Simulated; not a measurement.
This script drives the program, Python API.

The script, `ip_c2h5b2n.py`:
```python
import dft as az

BASIS = 'cc-pVDZ'
XC = 'r2scan'


def single_point(molecule, charge=0, unpaired=0):
    calc = molecule.calculation().basis(gaussian=BASIS).functional(XC)
    if charge:
        calc = calc.charge(charge)
    if unpaired:
        calc = calc.spin('collinear', total=unpaired)
    return calc.run(threads=1, pin='off').report['free_energy_ev']

GEOMETRY = '''
B     0.27620    1.86300   -0.21500
C     0.15710    0.40370    0.19920
N     0.50840   -0.26650    1.25550
B     0.12950   -1.60540    0.73900
C    -0.35180   -0.82830   -0.45190
H     0.70830    2.72320    0.49620
H    -0.17580    2.24550   -1.27030
H     0.06730   -2.72070    1.10470
H    -1.45200   -0.77670   -0.52740
H     0.21600   -1.08890   -1.32700
'''


def main() -> None:
    system = az.Crystal.molecule()
    for line in GEOMETRY.strip().splitlines():
        symbol, *xyz = line.split()
        system = system.atom(symbol, [float(v) for v in xyz])

    parent = single_point(system, 0, 0)
    cation = single_point(system, 1, 1)
    print(f'E(N)   = {parent:.5f} eV')
    print(f'E(N-1) = {cation:.5f} eV  (1 unpaired)')
    print(f'vertical ionisation energy {cation - parent:.3f} eV')


if __name__ == '__main__':
    main()
```

It is started by `python ip_c2h5b2n.py`. Estimate its wall time and peak memory on 1 thread of Arm Neoverse V1 (shared host).

It took about 16 s, with a peak of 0.25 GiB, for 2 runs of the engine.

Running `python ip_c2h5b2n.py` prints:
```text
E(N)   = -4991.36039 eV
E(N-1) = -4983.41354 eV  (1 unpaired)
vertical ionisation energy 7.947 eV
```

At this unrelaxed geometry removing an electron costs 7.95 eV.

Total energies depend on the basis set; only differences at equal settings carry meaning. The geometry is a force-field or estimated start, not a minimum of this method, and the basis set is short of its limit. All parts are taken at fixed geometry, without zero-point energy. At an unrelaxed start these energies can be a whole eV from those at the minimum, and a small affinity can change sign.

(Lines on the test bed's own set-up are left out of the output.)
